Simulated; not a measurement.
# HfPt: the cost of one run

Program: an electronic-structure code. Level of theory: DFT r2SCAN, scalar-relativistic, plane waves, PAW. These are calculated values, not measurements.

1 further run of the same task is left out (set aside as unsound or not needed). Runs told in other sessions of the task aren't counted.

### 1 The starting structure

The structure is orthorhombic, space group Cmcm (No. 63). The conventional cell has a = 3.267 Å, b = 10.017 Å, c = 4.044 Å, α = 90.00°, β = 90.00°, γ = 90.00°. Zr (site symmetry m2m) has 7 Ni at 2.66 to 2.79 Å in its first shell of neighbours. Around Ni (site symmetry m2m) lie 2 Ni at 2.62 Å and 7 Zr at 2.66 to 2.79 Å.

Structure file:

```cif
data_structure
_symmetry_space_group_name_H-M 'Cmcm'
_symmetry_Int_Tables_number 63
_cell_length_a 3.2670
_cell_length_b 10.0168
_cell_length_c 4.0438
_cell_angle_alpha 90.000
_cell_angle_beta 90.000
_cell_angle_gamma 90.000
_cell_volume 132.33
loop_
_atom_site_label
_atom_site_type_symbol
_atom_site_symmetry_multiplicity
_atom_site_Wyckoff_symbol
_atom_site_fract_x
_atom_site_fract_y
_atom_site_fract_z
_atom_site_occupancy
Zr1 Zr 4 c 0.50000 0.86188 0.25000 1
Ni1 Ni 4 c 0.50000 0.58306 0.25000 1
```

It is the result of an earlier relaxation at this level (volume 16.54 Å³/atom; gap on the mesh: none (metal)).

### 2 Ni → Pt, Zr → Hf: the starting cell

HfPt starts from the relaxed positions of ZrNi, with all lengths scaled by 1.027, a guess from tabulated radii.

### 3 A first look at the start (HfPt)

Contents of input.yaml:

```yaml
crystal:
  lattice:
    - [1.678298819, -5.1456939123, 0.0]
    - [1.678298819, 5.1456939123, 0.0]
    - [0.0, 0.0, 4.1546177797]
  atoms:
    - { symbol: Hf, position: [0.6381192051, 0.3618807949, 0.25] }
    - { symbol: Hf, position: [0.3618807949, 0.6381192051, 0.75] }
    - { symbol: Pt, position: [0.9169401621, 0.0830598379, 0.25] }
    - { symbol: Pt, position: [0.0830598379, 0.9169401621, 0.75] }
basis:
  ecutwfc: 500
kpoints:
  mp_grid: { grid: [6, 6, 4] }
hamiltonian:
  xc: r2scan
scf:
  occupations: { method: gaussian, width: 0.1 }
output:
  forces: true
  stress: true
  eigenvalues: true
```

The run is started by

```sh
dft run input.yaml --threads 1 --pin off --max-ram 2560MiB --backend cpu --events-out ev --progress --plain --runs-dir out
```

Q: Estimate wall time and peak memory on 1 thread of Intel Xeon at 2.70GHz, shared host.

About 21 s, with a peak of 0.69 GiB.
